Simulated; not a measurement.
# NaCmSe2: the cost of one run

Computed with an electronic-structure code (DFT PBE+U (U_eff = 2 eV on Cm 5f), scalar-relativistic, plane waves, PAW, unless a step's input says otherwise).

5 further runs of the same task are left out: 4 that didn't finish, 1 set aside as unsound or not needed.

## (1) The structure to begin with

It takes space group R-3m (No. 166, trigonal). The conventional cell has a = 4.489 Å, b = 4.489 Å, c = 24.445 Å, α = 90.00°, β = 90.00°, γ = 120.00°. Na (site symmetry -3m) has 6 Se at 3.56 Å as nearest neighbours. Around Cm (site symmetry -3m) lie 6 Se at 3.06 Å. Se (site symmetry 3m) is surrounded by 3 Cm at 3.06 Å and 3 Na at 3.56 Å.

As a file:

```
Na Cm Se
1.0
     2.24452    1.29587    8.14846
    -2.24452    1.29587    8.14846
     0.00000   -2.59175    8.14846
Na Cm Se
1 1 2
Direct
  0.50000 0.50000 0.50000
  0.00000 0.00000 0.00000
  0.26670 0.26670 0.26670
  0.73330 0.73330 0.73330
```

Starting moments: Cm 7.00 μB.

## (2) A coarse mesh, to find the state of the open shells

input.yaml reads:

```yaml
crystal:
  lattice:
    - [2.2445175391, 1.2958728055, 8.14845517]
    - [-2.2445175391, 1.2958728055, 8.14845517]
    - [0.0, -2.5917456107, 8.14845517]
  atoms:
    - { symbol: Na, position: [0.5, 0.5, 0.5] }
    - { symbol: Cm, position: [0.0, 0.0, 0.0], spin: 7.0 }
    - { symbol: Se, position: [0.2667, 0.2667, 0.2667] }
    - { symbol: Se, position: [0.7333, 0.7333, 0.7333] }
basis:
  ecutwfc: 420
  ecutrho_ratio: 4
kpoints:
  mp_grid: { grid: [4, 4, 4] }
hamiltonian:
  xc: pbe
  hubbard: { sites: [{ species: Cm, l: f, u_eff: 2.0 }] }
scf:
  occupations: { method: gaussian, width: 0.05 }
output:
  forces: true
  stress: true
  eigenvalues: true
  populations: true
  hubbard: { sites: [{ species: Cm, l: f }] }
magnetization:
  spin_polarized: true
```

Command:

```bash
dft run input.yaml --threads 2 --pin off --max-ram 3072MiB --backend cpu --events-out ev --progress --plain --runs-dir out
```

Q: Estimate wall time and peak memory on 2 threads of Arm Neoverse V1, shared host.

About 8.5 s, with a peak of 0.52 GiB.
